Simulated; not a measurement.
# Iron, hcp under revPBE: from relaxation to bulk modulus

The plan for iron in the hcp structure: relax it, solve it on a dense k-mesh, then scale the cell to 7 volumes from 88 to 112 % of the relaxed one and try a fit of the equation of state. The start is antiferromagnetic (alternate layers). The k-meshes are 14×14×8 for the relaxation; 24×24×13 for the dense run; 16×16×9 for the volumes.

This is Fe in the hcp structure; at room conditions it is bcc.

Program: an electronic-structure code. Level of theory: DFT revPBE, plane waves (420 eV) with PAW, scalar-relativistic; PBE-made PAW files. These are calculated values, not measurements.

**1. The starting structure**

It takes space group P6_3/mmc (No. 194, hexagonal). Conventional cell: a = 2.554 Å, b = 2.554 Å, c = 4.170 Å, α = 90.00°, β = 90.00°, γ = 120.00°. Around Fe (site symmetry -6m2) lie 12 Fe at 2.55 Å.

Coordinates:

```cif
data_structure
_symmetry_space_group_name_H-M 'P 1'
_symmetry_Int_Tables_number 1
_cell_length_a 2.5538
_cell_length_b 2.5538
_cell_length_c 4.1703
_cell_angle_alpha 90.000
_cell_angle_beta 90.000
_cell_angle_gamma 120.000
_cell_volume 23.55
loop_
_atom_site_label
_atom_site_type_symbol
_atom_site_fract_x
_atom_site_fract_y
_atom_site_fract_z
_atom_site_occupancy
Fe1 Fe 0.33333 0.66667 0.25000 1
Fe2 Fe 0.66667 0.33333 0.75000 1
```

The atoms start with moments of +2.5, -2.5 μB.

**2. Relaxing cell and atoms**

input.yaml reads:

```yaml
crystal:
  lattice:
    - [2.5537576109, 0.0, 0.0]
    - [-1.2768788055, 2.2116189662, 0.0]
    - [0.0, 0.0, 4.1702861787]
  atoms:
    - { symbol: Fe, position: [0.3333333333, 0.6666666667, 0.25], spin: 2.5 }
    - { symbol: Fe, position: [0.6666666667, 0.3333333333, 0.75], spin: -2.5 }
hamiltonian:
  xc: revpbe
  pseudopotentials:
    kind: paw
    paw:
      Fe: "pseudopotentials/Fe.paw"
basis:
  ecutwfc: 420
  fft_grid_basis: typed
kpoints:
  mp_grid: { grid: [14, 14, 8], shift: [0, 0, 0] }
magnetization:
  spin_polarized: true
scf:
  occupations: { method: fermi_dirac, width: 0.05 }
relax:
  max_steps: 60
  f_tol: 0.01
  cell: {}
```

Standard output:

```text
Warning: RAYON_NUM_THREADS=2 ignored (pool sized by the plan → 2); use --threads N
Engine: dft, aarch64-unknown-linux-gnu
Pseudopotentials: kind: paw
Pseudopotential: Fe, paw, valence charge 16, recommended cutoff 420 eV (normal), <dir>
Functional definition: revPBE
  parameter kappa = 1.245
  parameter beta = 0.06672455060314922
  exchange = pbe_x(kappa = kappa, mu = beta*pi^2/3)
  correlation = pbe_c(beta = beta)
Crystal: 2 atoms, lattice volume = 23.554 Å³
Basis set: ecut = 420 eV, 463 PW (Γ), exchange–correlation on 36×36×60 points (8 copies of the dense FFT grid, shifted against one another)
Bands: 23, of which v1, the nominal top of the filled ones, is band 16 counted from 1 (15 counted from 0)
Symmetry: 12 space group operations
Space group: P-6m2 (ITA 187), of the structure as read, at distance tolerance 2.9e-5 Å
Magnetic group: BNS 194.267 (UNI 1497), of the structure as read, at distance tolerance 2.9e-5 Å
k-points: 120 of 1568 (time reversal used)
Non-local potential: Fe, projectors of the file, l = 0: 3, l = 1: 2, l = 2: 3, l = 3: 1
PAW form: soft (Blöchl's): semilocal exchange-correlation on the pseudo side does not see the compensation charge
PAW frozen core: Fe, regenerated for the run's functional, and the local potential with it (the file was generated under x = pbe(κ = 0.804, μ = 0.2195149727645171), c = pbe(β = 0.06672455060314922))
PAW one-centre angular grid: Fe, 590 points (default); XC on 64 Gauss nodes
Initial density: superposition of atomic densities (chi_scale 0.1, normalization cell)
Starting moments: Σ|m| = 5 μB on 2 of 2 sites
Starting magnetic order: antiferromagnet; an inversion exchanges its spin sublattices: spin-degenerate at every k-point
Initial wavefunctions: pseudopotential atomic-orbital guess
Functional: x = revpbe(κ = 1.245, μ = 0.2195149727645171), c = pbe(β = 0.06672455060314922)
SCF iter   1: F=—  HF=-8967.586887 eV  |F-HF|=—  |Δ(HF+E_count)|=         —  Δρ=6.75e-2 (↑6.75e-2 ↓6.75e-2)  dr2=2.75e0  dr2_m=4.63e-2  M=0.000 μB ∫|m|=4.490 μB  β_m=0.30  ethr=3.10e-3  ⟨swp⟩=4.6  Hψ=20871  notcnv=0  defer=13
Mixer restart at iter 1: flushing history
preconditioner: auto → none  [metal: Δε(μ)=0.018 eV  Ē_g=8.523 eV  σ=0.050 eV  W_gap=0.09  n_scr=8 (ndim 8)  ℏωp=30.6 eV  f_vac=0.000  D(μ)=1.92/eV (n_scr^D=22)  sad-step TF]
SCF iter   2: F=—  HF=-8966.647670 eV  |F-HF|=—  |Δ(HF+E_count)|=   9.39e-1  Δρ=2.43e-2 (↑2.43e-2 ↓2.43e-2)  dr2=3.49e-1  dr2_m=2.14e-2  M=-0.000 μB ∫|m|=4.549 μB  β_m=0.37  ethr=3.10e-3  ⟨swp⟩=2.7  Hψ=10459  notcnv=0  defer=202
SCF iter   3: F=—  HF=-8966.911260 eV  |F-HF|=—  |Δ(HF+E_count)|=   2.64e-1  Δρ=8.37e-3 (↑8.37e-3 ↓8.37e-3)  dr2=1.18e-2  dr2_m=6.67e-3  M=0.000 μB ∫|m|=4.525 μB  β_m=0.55  ethr=1.09e-3  ⟨swp⟩=2.0  Hψ=6872  notcnv=0  defer=202
SCF iter   4: F=—  HF=-8967.315754 eV  |F-HF|=—  |Δ(HF+E_count)|=         —  Δρ=2.08e-2 (↑2.08e-2 ↓2.08e-2)  dr2=1.22e-2  dr2_m=8.95e-2  M=-0.000 μB ∫|m|=4.163 μB  β_m=0.55  ethr=3.67e-5  ⟨swp⟩=3.0  Hψ=12120  notcnv=0  defer=152
Mixer restart at iter 4: flushing history
SCF iter   5: F=—  HF=-8967.394499 eV  |F-HF|=—  |Δ(HF+E_count)|=   7.87e-2  Δρ=1.66e-2 (↑1.66e-2 ↓1.66e-2)  dr2=7.82e-4  dr2_m=5.90e-2  M=0.000 μB ∫|m|=4.049 μB  β_m=0.74  ethr=3.67e-5  ⟨swp⟩=2.1  Hψ=10844  notcnv=0  defer=146
SCF iter   6: F=—  HF=-8967.463538 eV  |F-HF|=—  |Δ(HF+E_count)|=   6.90e-2  Δρ=1.84e-2 (↑1.83e-2 ↓1.84e-2)  dr2=1.63e-1  dr2_m=1.28e-2  M=-0.000 μB ∫|m|=4.092 μB  β_m=0.77  ethr=2.44e-6  ⟨swp⟩=3.1  Hψ=13966  notcnv=0  defer=146
SCF iter   7: F=—  HF=-8967.420822 eV  |F-HF|=—  |Δ(HF+E_count)|=   4.27e-2  Δρ=9.25e-4 (↑9.25e-4 ↓8.91e-4)  dr2=2.54e-4  dr2_m=5.60e-5  M=0.000 μB ∫|m|=3.917 μB  β_m=0.74  ethr=2.44e-6  ⟨swp⟩=3.1  Hψ=14642  notcnv=0  defer=138
SCF iter   8: F=—  HF=-8967.420780 eV  |F-HF|=—  |Δ(HF+E_count)|=   4.14e-5  Δρ=1.25e-3 (↑1.25e-3 ↓1.24e-3)  dr2=4.69e-4  dr2_m=1.79e-4  M=0.000 μB ∫|m|=3.893 μB  β_m=0.87  ethr=7.95e-7  ⟨swp⟩=2.0  Hψ=10414  notcnv=0  defer=136
SCF iter   9: F=—  HF=-8967.420915 eV  |F-HF|=—  |Δ(HF+E_count)|=   1.35e-4  Δρ=4.60e-4 (↑3.24e-4 ↓4.60e-4)  dr2=7.23e-5  dr2_m=9.61e-6  M=0.000 μB ∫|m|=3.896 μB  β_m=0.71  ethr=7.95e-7  ⟨swp⟩=2.1  Hψ=7251  notcnv=0  defer=136
SCF iter  10: F=—  HF=-8967.420935 eV  |F-HF|=—  |Δ(HF+E_count)|=   2.02e-5  Δρ=1.39e-4 (↑8.63e-5 ↓1.39e-4)  dr2=1.03e-5  dr2_m=4.69e-7  M=-0.000 μB ∫|m|=3.898 μB  β_m=0.46  ethr=2.26e-7  ⟨swp⟩=2.2  Hψ=7515  notcnv=0  defer=136
SCF iter  11: F=—  HF=-8967.420937 eV  |F-HF|=—  |Δ(HF+E_count)|=   1.54e-6  Δρ=9.44e-5 (↑5.52e-5 ↓9.44e-5)  dr2=5.49e-7  dr2_m=1.12e-6  M=-0.000 μB ∫|m|=3.899 μB  β_m=0.73  ethr=3.22e-8  ⟨swp⟩=1.9  Hψ=6245  notcnv=0  defer=136
SCF iter  12: F=—  HF=-8967.420937 eV  |F-HF|=—  |Δ(HF+E_count)|=   1.43e-7  Δρ=1.23e-5 (↑9.07e-6 ↓1.23e-5)  dr2=7.87e-8  dr2_m=1.14e-8  M=0.000 μB ∫|m|=3.900 μB  β_m=0.73  ethr=1.71e-9  ⟨swp⟩=1.6  Hψ=6530  notcnv=0  defer=136
SCF iter  13: F=-8967.420937 eV  HF=-8967.420937 eV  |F-HF|=1.11e-8  |Δ(HF+E_count)|=   3.97e-8  Δρ=5.17e-6 (↑5.11e-6 ↓5.17e-6)  dr2=1.47e-8  dr2_m=1.61e-9  M=-0.000 μB ∫|m|=3.900 μB  ethr=2.46e-10  ⟨swp⟩=2.2  Hψ=17029  notcnv=0
SCF 1 converged in 13 iterations: F = -8967.420937 eV  dr2 = 1.47e-8
relax step   1: F+E_penalty+E_count = -8967.42093683 eV  Δ(F+E_penalty+E_count) = +0.000e0 eV  max|allowed force component| = 9.252e-18 eV/Å  Δτ_max = 0.0000 Å  P = -9.595 GPa  Ω = 23.554 Å³  (13 SCF iters, dr2 threshold 1.00e-7 eV, accepted)
[... from here on, the SCF cycles and remarks between the steps are left out ...]
relax step   2: F+E_penalty+E_count = -8967.46213763 eV  Δ(F+E_penalty+E_count) = -4.120e-2 eV  max|allowed force component| = 1.388e-17 eV/Å  Δτ_max = 0.0000 Å  P = -7.509 GPa  Ω = 22.782 Å³  energy of the carried Pulay correction = +4.365e-4 eV  (11 SCF iters, dr2 threshold 2.00e-7 eV, accepted)
relax step   3: F+E_penalty+E_count = -8967.52522047 eV  Δ(F+E_penalty+E_count) = -6.308e-2 eV  max|allowed force component| = 3.238e-17 eV/Å  Δτ_max = 0.0000 Å  P = +3.948 GPa  Ω = 20.418 Å³  energy of the carried Pulay correction = +1.880e-3 eV  (20 SCF iters, dr2 threshold 2.00e-7 eV, accepted)
relax step   4: F+E_penalty+E_count = -8967.52956429 eV  Δ(F+E_penalty+E_count) = -4.344e-3 eV  max|allowed force component| = 2.776e-17 eV/Å  Δτ_max = 0.0000 Å  P = -3.042 GPa  Ω = 20.940 Å³  energy of the carried Pulay correction = +1.552e-3 eV  (22 SCF iters, dr2 threshold 2.00e-7 eV, accepted)
relax step   5: F+E_penalty+E_count = -8967.52941239 eV  Δ(F+E_penalty+E_count) = +1.519e-4 eV  max|allowed force component| = 1.619e-17 eV/Å  Δτ_max = 0.0000 Å  P = +1.452 GPa  Ω = 20.607 Å³  energy of the carried Pulay correction = +1.765e-3 eV  (15 SCF iters, dr2 threshold 2.00e-7 eV, rejected (line search))
relax step   6: F+E_penalty+E_count = -8967.53219055 eV  Δ(F+E_penalty+E_count) = -2.626e-3 eV  max|allowed force component| = 3.469e-17 eV/Å  Δτ_max = 0.0000 Å  P = +0.097 GPa  Ω = 20.698 Å³  energy of the carried Pulay correction = +1.705e-3 eV  (21 SCF iters, accepted)
relax step   7: F+E_penalty+E_count = -8967.53219845 eV  Δ(F+E_penalty+E_count) = -7.896e-6 eV  max|allowed force component| = 1.388e-17 eV/Å  Δτ_max = 0.0000 Å  P = -0.006 GPa  Ω = 20.706 Å³  energy of the carried Pulay correction = +1.700e-3 eV  (10 SCF iters, dr2 threshold 1.06e-7 eV, accepted)
relax step   8: F+E_penalty+E_count = -8967.53007072 eV  Δ(F+E_penalty+E_count) = +2.128e-3 eV  max|allowed force component| = 9.252e-18 eV/Å  Δτ_max = 0.0000 Å  P = +0.084 GPa  Ω = 20.706 Å³  stress off target by 1.35e-1 GPa  SCF on the basis re-selected at this cell (its energy is not comparable with the rows above)  (16 SCF iters)
relax step   9: F+E_penalty+E_count = -8967.53006916 eV  Δ(F+E_penalty+E_count) = +1.560e-6 eV  max|allowed force component| = 2.776e-17 eV/Å  Δτ_max = 0.0000 Å  P = +0.004 GPa  Ω = 20.712 Å³  energy of the carried Pulay correction = -3.719e-6 eV  (9 SCF iters, dr2 threshold 4.58e-8 eV, accepted)
relax step  10: F+E_penalty+E_count = -8967.53007098 eV  Δ(F+E_penalty+E_count) = -1.825e-6 eV  max|allowed force component| = 2.313e-17 eV/Å  Δτ_max = 0.0000 Å  P = +0.003 GPa  Ω = 20.712 Å³  stress off target by 4.94e-3 GPa  SCF on the basis re-selected at this cell (its energy is not comparable with the rows above)  (6 SCF iters)
basis re-selected at this cell: Δ(F+E_penalty+E_count) = -1.825e-6 eV, ΔP = -0.001 GPa vs the last step (what re-selecting the basis moved, of the pressure what is left beyond the Pulay correction that the steps carried, after the strain that the cell walked since its last selection, with what the two solves' SCF thresholds leave and, on support functions, any second-order correction that the steps lacked; it is no measure of the basis error at this ecutwfc). This SCF's stress stands 4.94e-3 GPa from its target on what of the cell is left free (relax.cell.stress_tol is 5.00e-2 GPa) and its largest allowed force component is 2.31e-17 eV/Å (relax.f_tol is 1.00e-2 eV/Å): within both
SCF converged after 6 iterations
Magnetization: -0.0000 μB (16.0000 up, 16.0000 down)
Absolute magnetization: 0.0000 μB (∫|ρ↑−ρ↓|, with the PAW one-centre terms)
Spin contamination: 0.0000 ħ² per cell (⟨S²⟩ above its minimum at these occupations)
Per-site moments (μB) at R_I (Å): [(3.798189436540917e-6, 0.9983796482265077), (-3.8033146750719724e-6, 0.9983796482265077)]
Free energy (F): -8967.530071 eV
Harris-Foulkes:  -8967.530071 eV  (|F-HF|=7.28e-12)
Internal energy: -8967.506946 eV  (E = F + TS)
E sigma→0 (E₀):  -8967.518508 eV
Entropy (-TS):   -0.023125 eV (-11.563 meV/atom)
Fermi energy:    20.770984 eV
--- Per-component energies (eV) ---
  E_band       = -363.114279
  E_kinetic    = 709.004386
  E_local      = -3890.260211  (includes V_loc(G=0)·N_el)
  E_nonlocal   = 425.413919
  E_hartree    = 1644.533405
  E_xc         = -238.808336
  E_vxc        = -307.484458  (∫ρ·V_xc dr)
  E_paw        = -2733.685360  (= ΣΔE_a)
  E_vpaw       = -588.856525  (= ΣTr[D̂ρ^β])
  E_aug_tail   = 0.001855  (compensation charges beyond the density's cutoff)
  E_ewald      = -4883.637973
  E_core_change = -0.068632  (= ΣΔE_core)
  E_smearing   = -0.023125  (= −TS)
  E_closure    = 0.000000  (closes the sum)
  Σ components = -8967.530071   (vs F -8967.530071, Δ=0.00e0)
--- Forces (eV/Å), atoms counted from 1 ---
  atom   1  Fe    -0.00000000    -0.00000000     0.00000000
  atom   2  Fe     0.00000000     0.00000000     0.00000000
  max |Σ_I F_I| component: 9.25e-18 eV/Å
--- Stress (GPa, compression-positive) ---
        0.002555      -0.000000       0.000000
       -0.000000       0.002555       0.000000
        0.000000       0.000000       0.004945
  P = ⅓ Tr σ = 0.0034 GPa (0.034 kbar)
--- Relaxed structure (8 steps of the walk, 7 accepted, 2 SCFs on fresh bases) ---
  F+E_penalty+E_count = -8967.53007098 eV   max|allowed force component| = 2.313e-17 eV/Å   (the final SCF, on the basis selected at the relaxed cell)
  cell:  # Å, volume = 20.7123 Å³
    - [2.4738760859261535, 2.796458804155165e-11, 0.0]
    - [-1.2369380429872945, 2.142439536212881, 0.0]
    - [0.0, 0.0, 3.9078896308889184]
  atoms:
    - { symbol: Fe, position: [0.33333333333333326, 0.6666666666666666, 0.24999999999999994] }
    - { symbol: Fe, position: [0.6666666666666666, 0.33333333333333326, 0.7499999999999998] }
```

It took 2 min on 2 threads of Arm Neoverse V1, shared host; peak memory 0.41 GiB.

The steps of the relaxation:

```csv
step,energy change (meV/atom),largest force (eV/Å),pressure (GPa),volume (Å³/atom),accepted
1,0.00,0.0000,-9.60,11.777,yes
2,-20.60,0.0000,-7.51,11.391,yes
3,-52.14,0.0000,3.95,10.209,yes
4,-54.31,0.0000,-3.04,10.470,yes
5,-54.24,0.0000,1.45,10.304,no
6,-55.63,0.0000,0.10,10.349,yes
7,-55.63,0.0000,-0.01,10.353,yes
8,-54.57,0.0000,0.08,10.353,yes
9,-54.57,0.0000,0.00,10.356,yes
10,-54.57,0.0000,0.00,10.356,yes
```

Steps that repeat a cell are solved on a basis chosen anew, so their changes of energy are no gain of the relaxation.

Changes in the cell that was computed:

|  | before | after | change |
| --- | --- | --- | --- |
| a (Å) | 2.554 | 2.474 | -3.1 % |
| b (Å) | 2.554 | 2.474 | -3.1 % |
| c (Å) | 4.170 | 3.908 | -6.3 % |
| volume (Å³/atom) | 11.777 | 10.356 | -12.1 % |
| shortest distance (Å) | 2.554 | 2.420 | -5.2 % |
| space group (spins left aside) | P6_3/mmc | P6_3/mmc | same |

**3. The energy on a finer k-mesh**

input.yaml reads:

```yaml
crystal:
  lattice:
    - [2.4738760859, 0.0, 0.0]
    - [-1.236938043, 2.1424395362, 0.0]
    - [0.0, 0.0, 3.9078896309]
  atoms:
    - { symbol: Fe, position: [0.3333333333, 0.6666666667, 0.25], spin: 2.5 }
    - { symbol: Fe, position: [0.6666666667, 0.3333333333, 0.75], spin: -2.5 }
hamiltonian:
  xc: revpbe
  pseudopotentials:
    kind: paw
    paw:
      Fe: "pseudopotentials/Fe.paw"
basis:
  ecutwfc: 420
  fft_grid_basis: typed
kpoints:
  mp_grid: { grid: [24, 24, 13], shift: [0, 0, 0] }
magnetization:
  spin_polarized: true
scf:
  occupations: { method: fermi_dirac, width: 0.05 }
```

Standard output (excerpt; [...] marks lines left out):

```text
Warning: RAYON_NUM_THREADS=2 ignored (pool sized by the plan → 2); use --threads N
[...]
[... 3 set-up lines as earlier in the session ...]
[...]
Crystal: 2 atoms, lattice volume = 20.712 Å³
Basis set: ecut = 420 eV, 391 PW (Γ)
Bands: 23, of which v1, the nominal top of the filled ones, is band 16 counted from 1 (15 counted from 0)
[... 1 set-up line as earlier in the session ...]
Space group: P-6m2 (ITA 187), of the structure as read, at distance tolerance 2.7e-5 Å
[...]
WARN: the starting moments were not kept: the SCF closed with an absolute magnetisation of 4.4e-5 μB, where they sum to 5 μB in size (2 sites). That is at most 0.1 of that sum. Measured as dr2_m measures the in/out step, that magnetisation stands 1.6e-9 eV from none, at or under the [...]
SCF converged after 16 iterations
Magnetization: 0.0000 μB (16.0000 up, 16.0000 down)
Absolute magnetization: 0.0000 μB (∫|ρ↑−ρ↓|, with the PAW one-centre terms)
Spin contamination: 0.0000 ħ² per cell (⟨S²⟩ above its minimum at these occupations)
Per-site moments (μB) at R_I (Å): [(-1.9653031943088487e-5, 0.9983796482243353), (2.300022871012089e-5, 0.9983796482243353)]
Free energy (F): -8967.530934 eV
[...]
E sigma→0 (E₀):  -8967.520077 eV
Entropy (-TS):   -0.021713 eV (-10.857 meV/atom)
Fermi energy:    20.775602 eV
[...]
--- Band table (eV; the first three rows and the last of 854) ---
[... band rows left out ...]
[...]
```

Run time: 2.8 min. Hardware: 2 threads of Arm Neoverse V1, shared host; peak memory 1.6 GiB.

**4. Equation of state: 88 %**

Edit input.yaml of step 3 so:

```diff
@@ -2,5 +2,5 @@
   lattice:
-    - [2.4738760859, 0.0, 0.0]
-    - [-1.236938043, 2.1424395362, 0.0]
-    - [0.0, 0.0, 3.9078896309]
+    - [2.3706758004, 0.0, 0.0]
+    - [-1.1853379002, 2.0530654673, 0.0]
+    - [0.0, 0.0, 3.7448679953]
   atoms:
@@ -18,3 +18,3 @@
 kpoints:
-  mp_grid: { grid: [24, 24, 13], shift: [0, 0, 0] }
+  mp_grid: { grid: [16, 16, 9], shift: [0, 0, 0] }
 magnetization:
@@ -23 +23,4 @@
   occupations: { method: fermi_dirac, width: 0.05 }
+  lower_state_search: "off"
+output:
+  stress: true
```

Standard output (excerpt; [...] marks lines left out):

```text
Warning: RAYON_NUM_THREADS=2 ignored (pool sized by the plan → 2); use --threads N
[...]
[... 3 set-up lines as earlier in the session ...]
[...]
Crystal: 2 atoms, lattice volume = 18.227 Å³
Basis set: ecut = 420 eV, 337 PW (Γ)
Bands: 23, of which v1, the nominal top of the filled ones, is band 16 counted from 1 (15 counted from 0)
[... 1 set-up line as earlier in the session ...]
Space group: P-6m2 (ITA 187), of the structure as read, at distance tolerance 2.6e-5 Å
[...]
WARN: the starting moments were not kept: the SCF closed with an absolute magnetisation of 4.2e-6 μB, where they sum to 5 μB in size (2 sites). That is at most 0.1 of that sum. Measured as dr2_m measures the in/out step, that magnetisation stands 2.0e-11 eV from none, at or under the [...]
SCF converged after 26 iterations
Magnetization: -0.0000 μB (16.0000 up, 16.0000 down)
Absolute magnetization: 0.0000 μB (∫|ρ↑−ρ↓|, with the PAW one-centre terms)
Spin contamination: 0.0000 ħ² per cell (⟨S²⟩ above its minimum at these occupations)
Per-site moments (μB) at R_I (Å): [(-3.022367424778459e-6, 0.9567312142757467), (9.580801461863563e-7, 0.9567312142757467)]
Free energy (F): -8967.208866 eV
[...]
E sigma→0 (E₀):  -8967.201701 eV
Entropy (-TS):   -0.014330 eV (-7.165 meV/atom)
Fermi energy:    24.153202 eV
[...]
--- Stress (GPa, compression-positive) ---
       46.457763      -0.000000      -0.000000
       -0.000000      46.457763       0.000000
       -0.000000       0.000000      48.695222
  P = ⅓ Tr σ = 47.2036 GPa (472.036 kbar)
```

It took 20 s on 2 threads of Arm Neoverse V1, shared host; peak memory 0.38 GiB.

**5. Equation of state: 92 %**

Edit input.yaml of step 4 so:

```diff
@@ -2,5 +2,5 @@
   lattice:
-    - [2.3706758004, 0.0, 0.0]
-    - [-1.1853379002, 2.0530654673, 0.0]
-    - [0.0, 0.0, 3.7448679953]
+    - [2.4060642386, 0.0, 0.0]
+    - [-1.2030321193, 2.0837127538, 0.0]
+    - [0.0, 0.0, 3.8007697891]
   atoms:
```

Standard output (excerpt; [...] marks lines left out):

```text
Warning: RAYON_NUM_THREADS=2 ignored (pool sized by the plan → 2); use --threads N
[...]
[... 3 set-up lines as earlier in the session ...]
[...]
Crystal: 2 atoms, lattice volume = 19.055 Å³
Basis set: ecut = 420 eV, 379 PW (Γ)
Bands: 23, of which v1, the nominal top of the filled ones, is band 16 counted from 1 (15 counted from 0)
[... 2 set-up lines as earlier in the session ...]
[...]
WARN: the starting moments were not kept: the SCF closed with an absolute magnetisation of 9.5e-6 μB, where they sum to 5 μB in size (2 sites). That is at most 0.1 of that sum. Measured as dr2_m measures the in/out step, that magnetisation stands 9.3e-11 eV from none, at or under the [...]
SCF converged after 26 iterations
Magnetization: -0.0000 μB (16.0000 up, 16.0000 down)
Absolute magnetization: 0.0000 μB (∫|ρ↑−ρ↓|, with the PAW one-centre terms)
Spin contamination: 0.0000 ħ² per cell (⟨S²⟩ above its minimum at these occupations)
Per-site moments (μB) at R_I (Å): [(-6.545575457345371e-6, 0.9710128901893499), (2.424056508811133e-6, 0.9710128901893499)]
Free energy (F): -8967.400837 eV
[...]
E sigma→0 (E₀):  -8967.393025 eV
Entropy (-TS):   -0.015624 eV (-7.812 meV/atom)
Fermi energy:    22.930908 eV
[...]
--- Stress (GPa, compression-positive) ---
       27.285677       0.000000       0.000000
        0.000000      27.285677       0.000000
        0.000000       0.000000      28.785198
  P = ⅓ Tr σ = 27.7855 GPa (277.855 kbar)
```

It took 22 s on 2 threads of Arm Neoverse V1, shared host; peak memory 0.39 GiB.

**6. Equation of state: 96 %**

Edit input.yaml of step 5 so:

```diff
@@ -2,5 +2,5 @@
   lattice:
-    - [2.4060642386, 0.0, 0.0]
-    - [-1.2030321193, 2.0837127538, 0.0]
-    - [0.0, 0.0, 3.8007697891]
+    - [2.4404412294, 0.0, 0.0]
+    - [-1.2202206147, 2.1134841011, 0.0]
+    - [0.0, 0.0, 3.8550738371]
   atoms:
```

Standard output (excerpt; [...] marks lines left out):

```text
Warning: RAYON_NUM_THREADS=2 ignored (pool sized by the plan → 2); use --threads N
[...]
[... 3 set-up lines as earlier in the session ...]
[...]
Crystal: 2 atoms, lattice volume = 19.884 Å³
Basis set: ecut = 420 eV, 391 PW (Γ)
Bands: 23, of which v1, the nominal top of the filled ones, is band 16 counted from 1 (15 counted from 0)
[... 2 set-up lines as earlier in the session ...]
[...]
WARN: the starting moments were not kept: the SCF closed with an absolute magnetisation of 2.6e-5 μB, where they sum to 5 μB in size (2 sites). That is at most 0.1 of that sum. Measured as dr2_m measures the in/out step, that magnetisation stands 5.7e-10 eV from none, at or under the [...]
Magnetization: -0.0000 μB (16.0000 up, 16.0000 down)
Absolute magnetization: 0.0000 μB (∫|ρ↑−ρ↓|, with the PAW one-centre terms)
Spin contamination: 0.0000 ħ² per cell (⟨S²⟩ above its minimum at these occupations)
Per-site moments (μB) at R_I (Å): [(-1.3928159517877968e-5, 0.9848863772814613), (1.167151690533341e-5, 0.9848863772814613)]
Free energy (F): -8967.502905 eV
[...]
E sigma→0 (E₀):  -8967.494416 eV
Entropy (-TS):   -0.016978 eV (-8.489 meV/atom)
Fermi energy:    21.808164 eV
[...]
--- Stress (GPa, compression-positive) ---
       11.994861       0.000000      -0.000000
        0.000000      11.994861      -0.000000
       -0.000000      -0.000000      12.867686
  P = ⅓ Tr σ = 12.2858 GPa (122.858 kbar)
```

Wall time 22 s (2 threads of Arm Neoverse V1, shared host); peak memory 0.39 GiB.

(Part 1 of 3 ends here.)
